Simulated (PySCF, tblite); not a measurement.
# C7H12BFO2S, a complex of two parts: infrared bands, NMR shifts, interaction energy and electronic excitations

What infrared bands, NMR shifts, interaction energy and electronic excitations should one expect for `CC(CF)B(O)O` with `c1ccsc1`?

Computed with tblite 0.8.0 and PySCF 2.14.0; each step states its level. No surroundings beyond the atoms listed, unless a continuum is named. Atoms count from 0, parts from 1.

## 1. The system as given

24 atoms, charge 0, multiplicity 1; geometry: rigid parts in contact. Parts: 1 = atoms 0–14, `CC(CF)B(O)O`, charge 0; 2 = atoms 15–23, `c1ccsc1`, charge 0.

## 2. Docking the parts with GFN1-xTB

What the job is given:

```
{"job": {"kind": "dock", "xc": "GFN1-xTB", "basis": "xTB"}, "charge": 0, "multiplicity": 1, "parts": [{"atoms": "0-14", "charge": 0, "multiplicity": 1}, {"atoms": "15-23", "charge": 0, "multiplicity": 1}]}
C     -1.342852    -0.979821    -0.093754
C     -0.228362     0.012246    -0.452460
C     -0.622024     1.414450     0.007772
F      0.359018     2.307440    -0.374286
B      1.184802    -0.437765     0.142281
O      2.227097     0.428039     0.318048
O      1.362609    -1.745946     0.478560
H     -1.065484    -1.978097    -0.430809
H     -2.285324    -0.697875    -0.565840
H     -1.490369    -1.012439     0.986711
H     -0.137685     0.046016    -1.546442
H     -0.700050     1.483964     1.099146
H     -1.554070     1.758366    -0.455485
H      2.050498     1.342735     0.073871
H      2.242196    -1.941314     0.812687
C     -2.115863     1.324539     4.924408
C     -0.797264     0.953963     5.297993
C     -0.306283    -0.048710     4.522429
S     -1.429605    -0.562531     3.328789
C     -2.579166     0.588912     3.879372
H     -2.678920     2.104194     5.417787
H     -0.253075     1.419144     6.107770
H      0.661569    -0.517851     4.589979
H     -3.540621     0.664211     3.398740
```

Method: GFN1-xTB search for minima from random contacts, gas phase.

Started as:

```console
$ OMP_NUM_THREADS=1 python cluster_run.py task.json out
```

The driver reads the jobs from task.json and runs them one after another.

Log:

```text
step      E/eV     max force
  0   -1115.92530    0.151
  1   -1115.92590    0.104
  2   -1115.92687    0.066
  3   -1115.92730    0.075
  4   -1115.92796    0.058
  5   -1115.92859    0.063
  6   -1115.92951    0.091
  7   -1115.93062    0.109
  8   -1115.93193    0.117
  9   -1115.93323    0.096
 10   -1115.93435    0.074
 11   -1115.93530    0.093
 12   -1115.93631    0.094
 13   -1115.93761    0.101
 14   -1115.93906    0.093
 15   -1115.94011    0.048
 16   -1115.94069    0.046
 17   -1115.94111    0.049
 18   -1115.94155    0.052
 19   -1115.94201    0.045
 20   -1115.94240    0.037
 21   -1115.94266    0.028
 22   -1115.94283    0.029
 23   -1115.94294    0.021
 24   -1115.94302    0.020
 25   -1115.94308    0.017
 26   -1115.94316    0.025
 27   -1115.94327    0.029
 28   -1115.94343    0.023
 29   -1115.94360    0.026
 30   -1115.94378    0.029
 31   -1115.94400    0.031
 32   -1115.94426    0.035
 33   -1115.94453    0.033
 34   -1115.94475    0.029
 35   -1115.94498    0.032
 36   -1115.94524    0.034
 37   -1115.94556    0.035
 38   -1115.94586    0.038
 39   -1115.94610    0.036
 40   -1115.94632    0.035
 41   -1115.94660    0.038
 42   -1115.94696    0.047
 43   -1115.94736    0.048
 44   -1115.94778    0.053
 45   -1115.94833    0.052
 46   -1115.94911    0.062
 47   -1115.95013    0.080
 48   -1115.95118    0.081
 49   -1115.95203    0.069
 50   -1115.95272    0.068
 51   -1115.95327    0.051
 52   -1115.95365    0.035
 53   -1115.95390    0.037
 54   -1115.95409    0.044
 55   -1115.95434    0.040
 56   -1115.95459    0.032
 57   -1115.95476    0.032
 58   -1115.95496    0.033
 59   -1115.95524    0.032
 60   -1115.95554    0.032
 61   -1115.95581    0.035
 62   -1115.95605    0.036
 63   -1115.95626    0.031
 64   -1115.95640    0.027
 65   -1115.95649    0.023
 66   -1115.95655    0.020
 67   -1115.95664    0.023
 68   -1115.95676    0.025
 69   -1115.95687    0.023
 70   -1115.95694    0.018
 71   -1115.95700    0.017
 72   -1115.95708    0.021
 73   -1115.95718    0.022
 74   -1115.95729    0.030
 75   -1115.95740    0.032
 76   -1115.95752    0.027
 77   -1115.95766    0.026
 78   -1115.95781    0.028
 79   -1115.95794    0.027
 80   -1115.95806    0.028
 81   -1115.95821    0.031
 82   -1115.95844    0.038
 83   -1115.95867    0.031
 84   -1115.95883    0.026
 85   -1115.95893    0.022
 86   -1115.95902    0.020
 87   -1115.95910    0.019
 88   -1115.95914    0.015

distinct minima (kcal/mol above the one taken): 0.00 0.68 0.88 1.80
by PBE0-D3(BJ)/def2-SVP single points: 0.00 0.16 1.04 1.82
binding energy -2.725 kcal/mol
```

Relaxation path:

| step | energy from step 0 (eV) | largest force (eV/Å) |
| --- | --- | --- |
| 0 | 0.0000 | 0.1511 |
| 3 | -0.0020 | 0.0751 |
| 6 | -0.0042 | 0.0912 |
| 9 | -0.0079 | 0.0957 |
| 12 | -0.0110 | 0.0938 |
| 15 | -0.0148 | 0.0483 |
| 18 | -0.0162 | 0.0526 |
| 21 | -0.0174 | 0.0279 |
| 24 | -0.0177 | 0.0195 |
| 27 | -0.0180 | 0.0295 |
| 30 | -0.0185 | 0.0294 |
| 33 | -0.0192 | 0.0333 |
| 36 | -0.0199 | 0.0346 |
| 39 | -0.0208 | 0.0357 |
| 42 | -0.0217 | 0.0466 |
| 45 | -0.0230 | 0.0521 |
| 48 | -0.0259 | 0.0810 |
| 51 | -0.0280 | 0.0508 |
| 54 | -0.0288 | 0.0440 |
| 57 | -0.0295 | 0.0315 |
| 60 | -0.0302 | 0.0320 |
| 63 | -0.0310 | 0.0310 |
| 66 | -0.0312 | 0.0205 |
| 69 | -0.0316 | 0.0234 |
| 72 | -0.0318 | 0.0210 |
| 75 | -0.0321 | 0.0322 |
| 78 | -0.0325 | 0.0274 |
| 81 | -0.0329 | 0.0307 |
| 84 | -0.0335 | 0.0258 |
| 87 | -0.0338 | 0.0192 |
| 88 | -0.0338 | 0.0149 |

Distances of close pairs at the start and the end, largest changes first:

| bond | before (Å) | after (Å) | change (Å) |
| --- | --- | --- | --- |
| S18–C19 | 1.718 | 1.719 | +0.002 |
| C17–S18 | 1.718 | 1.719 | +0.001 |
| C1–B4 | 1.598 | 1.597 | -0.001 |
| B4–O5 | 1.366 | 1.367 | +0.001 |
| C15–C16 | 1.420 | 1.421 | +0.001 |
| C15–C19 | 1.359 | 1.359 | -0.001 |
| C16–C17 | 1.359 | 1.359 | -0.001 |
| C0–H7 | 1.090 | 1.090 | +0.000 |

Contacts between the parts in the structure taken on (a selection, picked against the atoms' radii; other short pairs can be missing):

| atoms | distance (Å) | kind (by distance and angle) | angle (°) |
| --- | --- | --- | --- |
| H11···S18 | 2.68 | weak hydrogen bond | 147 |
| H9···S18 | 2.77 | weak hydrogen bond | 146 |

Minima and a leading contact of each: 0.00 kcal/mol, H11···S18 2.68 Å (weak hydrogen bond); 0.68 kcal/mol, H12···S18 2.67 Å (weak hydrogen bond); 0.88 kcal/mol, H10···S18 2.66 Å (weak hydrogen bond); 1.80 kcal/mol, H7···C15 3.05 Å (at van der Waals distance).

## 3. Infrared spectrum: GFN1-xTB

What the job is given:

```
{"job": {"kind": "ir", "xc": "GFN1-xTB", "basis": "xTB"}, "charge": 0, "multiplicity": 1, "parts": [{"atoms": "0-14", "charge": 0, "multiplicity": 1}, {"atoms": "15-23", "charge": 0, "multiplicity": 1}]}
C     -1.330932    -1.061151    -0.367785
C     -0.232013     0.006063    -0.456199
C     -0.724356     1.312526     0.164039
F      0.243657     2.282632    -0.004802
B      1.133614    -0.483632     0.211464
O      2.136061     0.377941     0.560607
O      1.314433    -1.815567     0.435691
H     -0.984750    -1.980941    -0.839122
H     -2.241786    -0.729627    -0.869344
H     -1.566021    -1.276615     0.675741
H     -0.035168     0.210147    -1.517001
H     -0.889342     1.216442     1.243768
H     -1.632602     1.688706    -0.320737
H      1.948919     1.309516     0.402503
H      2.168685    -2.028912     0.820542
C     -2.053614     1.405906     4.932312
C     -0.713262     1.077448     5.269111
C     -0.207177     0.099772     4.472706
S     -1.343694    -0.442196     3.302792
C     -2.518349     0.667030     3.891071
H     -2.632696     2.158153     5.449025
H     -0.163606     1.555832     6.067584
H      0.777578    -0.336197     4.509977
H     -3.492807     0.712597     3.433326
```

Level: GFN1-xTB harmonic vibrations, gas phase.

Log:

```text
mode    cm-1     km/mol
  1     -11.2      0.06
  2       6.2      0.01
  3      10.8      0.00
  4      17.5      0.02
  5      33.3      0.68
  6      57.9      1.74
  7      75.5      0.34
  8     123.4      6.10
  9     179.0      0.36
 10     186.7      5.51
 11     233.2      2.18
 12     271.8      2.54
 13     342.3      5.60
 14     411.5     37.83
 15     413.1      0.28
 16     495.5      9.06
 17     538.7      0.00
 18     559.8     62.91
 19     596.2     82.11
 20     604.0      0.19
 21     620.4    456.13
 22     716.6     50.38
 23     728.4     53.05
 24     733.5      1.07
 25     760.2      7.23
 26     832.9      0.19
 27     844.8      0.00
 28     861.3     22.16
 29     890.9     14.41
 30     915.9     17.07
 31     931.1    125.35
 32     953.8     25.84
 33     963.7    207.29
 34    1016.3     47.33
 35    1048.3     34.45
 36    1060.8      2.70
 37    1062.1      0.04
 38    1066.0      2.95
 39    1108.1      5.74
 40    1139.8     20.95
 41    1196.9     43.28
 42    1215.8      3.34
 43    1232.8    224.28
 44    1270.9     13.29
 45    1311.7    332.87
 46    1329.5    230.20
 47    1345.4    143.44
 48    1360.7      1.91
 49    1394.1      9.96
 50    1439.3     23.56
 51    1452.8      1.74
 52    1478.3     11.24
 53    1481.8     14.06
 54    1556.7      1.23
 55    2982.0     13.69
 56    2993.2     25.08
 57    3019.5     12.96
 58    3030.6     17.67
 59    3071.3     17.56
 60    3084.3     10.49
 61    3135.7      3.21
 62    3144.9      5.68
 63    3170.2      5.69
 64    3172.7      0.71
 65    3645.8    103.56
 66    3680.0     57.65
```

The strongest bands and the atoms that carry them:

| cm⁻¹ | km/mol | atoms |
| --- | --- | --- |
| 620 | 456.1 | H14 39 %, B4 31 %, O6 10 % |
| 964 | 207.3 | H13 33 %, O6 18 %, H14 16 % |
| 1233 | 224.3 | B4 25 %, H12 24 %, H11 14 %, H10 12 % |
| 1312 | 332.9 | B4 50 %, H11 15 % |
| 1330 | 230.2 | B4 35 %, C1 23 %, H10 11 % |
| 1345 | 143.4 | H12 26 %, H11 20 %, C1 14 %, C2 14 % |

Strongest bands of the parts alone (cm⁻¹, km/mol): part 1: 621 (420), 1312 (327), 1331 (241); part 2: 729 (53), 864 (20), 1439 (20).

On forming the cluster at 298.15 K and 1 atm (harmonic, kcal/mol): zero-point energy +0.24, all enthalpy terms beyond the electronic energy +0.60, −TΔS +10.49. 1 imaginary mode is left out of these sums, so they are rough.

## 4. Shielding tensors: PBE0/pcSseg-1

Settings changed since step 3:

```diff
@@ -1,2 +1,2 @@
-{"job": {"kind": "ir", "xc": "GFN1-xTB", "basis": "xTB"}, "charge": 0, "multiplicity": 1, "parts": [{"atoms": "0-14", "charge": 0, "multiplicity": 1}, {"atoms": "15-23", "charge": 0, "multiplicity": 1}]}
+{"job": {"kind": "nmr", "xc": "PBE0", "basis": "pcSseg-1"}, "charge": 0, "multiplicity": 1, "parts": [{"atoms": "0-14", "charge": 0, "multiplicity": 1}, {"atoms": "15-23", "charge": 0, "multiplicity": 1}]}
 C     -1.330932    -1.061151    -0.367785
```

With the program's defaults for keys left out, this is: GIAO PBE0/pcSseg-1 NMR shielding, non-relativistic, gas phase.

Log:

```text
coarse grid: 21016 points
cycle   1  E = -946.2881260066  dE =  1.708e+00  |g| = 9.876e-01  |ddm| = 4.371e+00
cycle   2  E = -946.1404500734  dE =  1.477e-01  |g| = 1.346e+00  |ddm| = 1.574e+00
cycle   3  E = -946.4667388586  dE = -3.263e-01  |g| = 1.155e-01  |ddm| = 1.002e+00
cycle   4  E = -946.4693585516  dE = -2.620e-03  |g| = 5.830e-02  |ddm| = 1.775e-01
cycle   5  E = -946.4702002590  dE = -8.417e-04  |g| = 1.784e-02  |ddm| = 6.864e-02
cycle   6  E = -946.4702733753  dE = -7.312e-05  |g| = 4.709e-03  |ddm| = 1.808e-02
cycle   7  E = -946.4702787826  dE = -5.407e-06  |g| = 8.935e-04  |ddm| = 5.086e-03
final grid: 199896 points
cycle   8  E = -946.5685821569  dE = -5.958e-05  |g| = 1.321e-02  |ddm| = 3.679e-02
cycle   9  E = -946.5685407794  dE =  4.138e-05  |g| = 1.876e-02  |ddm| = 2.674e-02
cycle  10  E = -946.5686222711  dE = -8.149e-05  |g| = 1.704e-03  |ddm| = 1.744e-02
cycle  11  E = -946.5686230031  dE = -7.319e-07  |g| = 4.975e-04  |ddm| = 2.171e-03
cycle  12  E = -946.5686230597  dE = -5.663e-08  |g| = 1.678e-04  |ddm| = 5.227e-04
cycle  13  E = -946.5686230652  dE = -5.482e-09  |g| = 3.525e-05  |ddm| = 1.419e-04
cycle  14  E = -946.5686230655  dE = -2.799e-10  |g| = 1.089e-05  |ddm| = 4.695e-05
converged SCF energy = -946.5686230655

GIAO shielding tensors (ppm)
atom      isotropic    diamagn.    paramagn.     s11        s22        s33       span
  0 C      174.096     248.896     -74.800    166.034    172.489    183.765     17.732
  1 C      162.504     255.220     -92.717    145.891    167.089    174.530     28.639
  2 C       96.078     247.403    -151.325     54.250     77.878    156.105    101.855
  3 F      418.997     476.936     -57.939    388.613    398.749    469.630     81.016
  4 B       69.936     196.266    -126.330     52.867     64.670     92.271     39.404
  5 O      198.589     391.754    -193.165     71.096    252.861    271.811    200.715
  6 O      216.717     388.052    -171.334    117.561    255.926    276.665    159.104
  7 H       29.919      30.994      -1.075     25.203     28.222     36.331     11.127
  8 H       31.030      31.373      -0.343     26.933     28.070     38.088     11.155
  9 H       30.105      32.181      -2.076     24.860     28.655     36.801     11.942
 10 H       30.344      34.017      -3.673     26.219     28.792     36.021      9.802
 11 H       26.961      33.589      -6.628     21.353     24.334     35.196     13.843
 12 H       27.159      32.088      -4.929     23.560     28.090     29.827      6.266
 13 H       25.978      34.773      -8.794     18.243     25.863     33.829     15.586
 14 H       27.543      31.205      -3.662     22.082     22.802     37.746     15.664
 15 C       53.362     256.568    -203.207    -32.309     39.121    153.273    185.581
 16 C       53.979     255.823    -201.844    -31.503     40.190    153.252    184.755
 17 C       52.813     258.550    -205.737    -37.736     50.104    146.070    183.805
 18 S      279.079    1058.460    -779.381    142.087    274.286    420.864    278.776
 19 C       53.962     260.838    -206.876    -36.224     51.525    146.585    182.809
 20 H       24.224      28.087      -3.863     21.190     24.008     27.474      6.284
 21 H       24.252      28.423      -4.171     21.179     24.008     27.569      6.390
 22 H       24.342      32.210      -7.868     21.238     24.687     27.101      5.863
 23 H       24.457      31.895      -7.439     21.461     24.316     27.593      6.132

== part 1 alone, relaxed ==
coarse grid: 12568 points
cycle   1  E = -393.7036067186  dE =  7.938e-01  |g| = 9.377e-01  |ddm| = 3.194e+00
cycle   2  E = -393.5818341591  dE =  1.218e-01  |g| = 1.274e+00  |ddm| = 1.381e+00
cycle   3  E = -393.8579784687  dE = -2.761e-01  |g| = 8.253e-02  |ddm| = 8.412e-01
cycle   4  E = -393.8592343936  dE = -1.256e-03  |g| = 3.551e-02  |ddm| = 8.811e-02
cycle   5  E = -393.8595332044  dE = -2.988e-04  |g| = 5.262e-03  |ddm| = 3.142e-02
cycle   6  E = -393.8595387010  dE = -5.497e-06  |g| = 1.799e-03  |ddm| = 4.596e-03
final grid: 121832 points
cycle   7  E = -393.9247352399  dE = -4.409e-05  |g| = 9.999e-03  |ddm| = 2.347e-02
cycle   8  E = -393.9247177971  dE =  1.744e-05  |g| = 1.395e-02  |ddm| = 1.676e-02
cycle   9  E = -393.9247565192  dE = -3.872e-05  |g| = 9.350e-04  |ddm| = 9.401e-03
cycle  10  E = -393.9247566728  dE = -1.535e-07  |g| = 2.132e-04  |ddm| = 7.311e-04
cycle  11  E = -393.9247566809  dE = -8.157e-09  |g| = 5.841e-05  |ddm| = 1.590e-04
cycle  12  E = -393.9247566815  dE = -5.144e-10  |g| = 2.819e-05  |ddm| = 4.831e-05
converged SCF energy = -393.9247566815

GIAO shielding tensors (ppm)
atom      isotropic    diamagn.    paramagn.     s11        s22        s33       span
  0 C      174.714     247.221     -72.507    164.657    172.858    186.628     21.970
  1 C      162.238     253.395     -91.157    145.483    167.056    174.176     28.693
  2 C       95.069     245.202    -150.133     51.100     78.430    155.677    104.577
  3 F      417.314     474.703     -57.389    386.616    397.644    467.682     81.066
  4 B       70.265     194.159    -123.894     55.078     65.050     90.668     35.590
  5 O      199.593     389.526    -189.933     73.663    253.250    271.865    198.201
  6 O      216.984     386.664    -169.681    117.105    257.521    276.325    159.220
  7 H       29.891      29.824       0.067     24.946     28.679     36.049     11.103
  8 H       31.021      29.871       1.150     26.215     28.713     38.136     11.921
  9 H       31.016      30.643       0.373     27.184     28.775     37.089      9.905
 10 H       30.247      32.538      -2.291     26.608     29.097     35.035      8.427
 11 H       27.093      30.750      -3.657     23.180     27.988     30.110      6.929
 12 H       26.775      29.814      -3.038     22.029     28.055     30.241      8.212
 13 H       25.795      32.768      -6.973     17.302     25.697     34.387     17.086
 14 H       27.565      29.671      -2.106     21.715     23.097     37.882     16.167

== part 2 alone, relaxed ==
coarse grid: 8448 points
cycle   1  E = -552.5847349947  dE =  8.929e-01  |g| = 3.133e-01  |ddm| = 2.980e+00
cycle   2  E = -552.5606423093  dE =  2.409e-02  |g| = 4.285e-01  |ddm| = 7.130e-01
cycle   3  E = -552.6101754808  dE = -4.953e-02  |g| = 6.728e-02  |ddm| = 4.978e-01
cycle   4  E = -552.6114132073  dE = -1.238e-03  |g| = 2.531e-02  |ddm| = 1.033e-01
cycle   5  E = -552.6115642706  dE = -1.511e-04  |g| = 7.285e-03  |ddm| = 2.588e-02
cycle   6  E = -552.6115772941  dE = -1.302e-05  |g| = 1.857e-03  |ddm| = 9.269e-03
cycle   7  E = -552.6115780042  dE = -7.101e-07  |g| = 1.994e-04  |ddm| = 1.730e-03
final grid: 78072 points
cycle   8  E = -552.6442262056  dE = -1.220e-05  |g| = 7.976e-03  |ddm| = 2.365e-02
cycle   9  E = -552.6442042255  dE =  2.198e-05  |g| = 1.187e-02  |ddm| = 1.902e-02
cycle  10  E = -552.6442423249  dE = -3.810e-05  |g| = 1.125e-03  |ddm| = 1.328e-02
cycle  11  E = -552.6442426817  dE = -3.568e-07  |g| = 2.965e-04  |ddm| = 1.392e-03
cycle  12  E = -552.6442427031  dE = -2.142e-08  |g| = 3.747e-05  |ddm| = 2.794e-04
cycle  13  E = -552.6442427034  dE = -3.373e-10  |g| = 1.394e-05  |ddm| = 6.172e-05
converged SCF energy = -552.6442427034

GIAO shielding tensors (ppm)
atom      isotropic    diamagn.    paramagn.     s11        s22        s33       span
  0 C       54.524     252.095    -197.571    -30.628     40.748    153.452    184.080
  1 C       54.515     252.095    -197.581    -30.641     40.738    153.447    184.087
  2 C       53.113     258.354    -205.242    -36.882     50.089    146.132    183.014
  3 S      283.861    1055.864    -772.003    136.617    291.840    423.126    286.509
  4 C       53.121     258.350    -205.229    -36.851     50.067    146.148    182.999
  5 H       24.297      30.603      -6.305     21.308     24.398     27.186      5.878
  6 H       24.299      30.604      -6.305     21.308     24.395     27.193      5.885
  7 H       24.416      30.446      -6.029     21.401     24.673     27.176      5.775
  8 H       24.420      30.449      -6.029     21.403     24.680     27.176      5.772
```

Wall time 86 s (1 thread of Arm Neoverse V2, shared host); peak memory 1.4 GiB.

No reference compound was run at this level, so shieldings alone are listed.

| atoms | environment | σ (ppm) |
| --- | --- | --- |
| C17 | carbon bonded to C, S, H | 52.8 |
| C15 | carbon bonded to 2 C, H | 53.4 |
| C19 | carbon bonded to C, S, H | 54.0 |
| C16 | carbon bonded to 2 C, H | 54.0 |
| C2 | carbon bonded to C, F, 2 H | 96.1 |
| C1 | carbon bonded to 2 C, B, H | 162.5 |
| C0 | carbon bonded to C, 3 H | 174.1 |
| H20 | hydrogen on a carbon bonded to 2 C | 24.22 |
| H21 | hydrogen on a carbon bonded to 2 C | 24.25 |
| H22 | hydrogen on a carbon bonded to C, S | 24.34 |
| H23 | hydrogen on a carbon bonded to C, S | 24.46 |
| H13 | hydrogen on an oxygen bonded to B | 25.98 |
| H11 | hydrogen on a carbon bonded to C, F | 26.96 |
| H12 | hydrogen on a carbon bonded to C, F | 27.16 |
| H14 | hydrogen on an oxygen bonded to B | 27.54 |
| H7 | hydrogen on a carbon bonded to C | 29.92 |
| H9 | hydrogen on a carbon bonded to C | 30.11 |
| H10 | hydrogen on a carbon bonded to 2 C, B | 30.34 |
| H8 | hydrogen on a carbon bonded to C | 31.03 |
| F3 | fluorine bonded to C | 419.0 |
| B4 | boron bonded to C, 2 O | 69.9 |
| O5 | oxygen bonded to B, H | 198.6 |
| O6 | oxygen bonded to B, H | 216.7 |
| S18 | sulfur bonded to 2 C | 279 |

The run also stored atomic charges by several schemes (e):

| atoms | Mulliken | IAO | Hirshfeld | ESP fit |
| --- | --- | --- | --- | --- |
| C0 | -0.25 | -0.41 | -0.12 | -0.39 |
| C1 | -0.57 | -0.29 | -0.11 | 0.13 |
| C2 | 0.19 | 0.05 | 0.02 | 0.03 |
| F3 | -0.36 | -0.33 | -0.10 | -0.28 |
| B4 | 0.60 | 0.50 | 0.24 | 0.57 |
| O5 | -0.43 | -0.56 | -0.27 | -0.72 |
| O6 | -0.42 | -0.55 | -0.25 | -0.71 |
| C15 | -0.07 | -0.18 | -0.07 | -0.12 |
| C16 | -0.07 | -0.18 | -0.07 | -0.13 |
| C17 | -0.25 | -0.32 | -0.08 | -0.29 |
| S18 | 0.18 | 0.35 | 0.16 | 0.12 |
| C19 | -0.27 | -0.33 | -0.08 | -0.32 |

Mayer bond orders: C0–C1 1.04, C1–C2 1.03, C2–F3 0.83, C1–B4 0.88, B4–O5 1.25, B4–O6 1.23, C15–C16 1.26, C16–C17 1.59, C17–S18 1.17, S18–C19 1.16, C19–C15 1.59.

Ring of atoms C15, C16, C17, S18, C19: NICS(0) -13.0, NICS(1) -11.5, NICS(1)zz -28.9 ppm (means of both faces).

Against the parts alone, each relaxed by itself:

| atom | σ alone (ppm) | σ in the cluster | shift on binding (ppm) |
| --- | --- | --- | --- |
| S18 | 283.86 | 279.08 | +4.78 |
| F3 | 417.31 | 419.00 | -1.68 |
| C15 | 54.52 | 53.36 | +1.16 |
| C2 | 95.07 | 96.08 | -1.01 |
| O5 | 199.59 | 198.59 | +1.00 |
| H9 | 31.02 | 30.11 | +0.91 |
| H12 | 26.78 | 27.16 | -0.38 |
| H13 | 25.80 | 25.98 | -0.18 |
| H11 | 27.09 | 26.96 | +0.13 |

(Continued in part 2 of 3.)
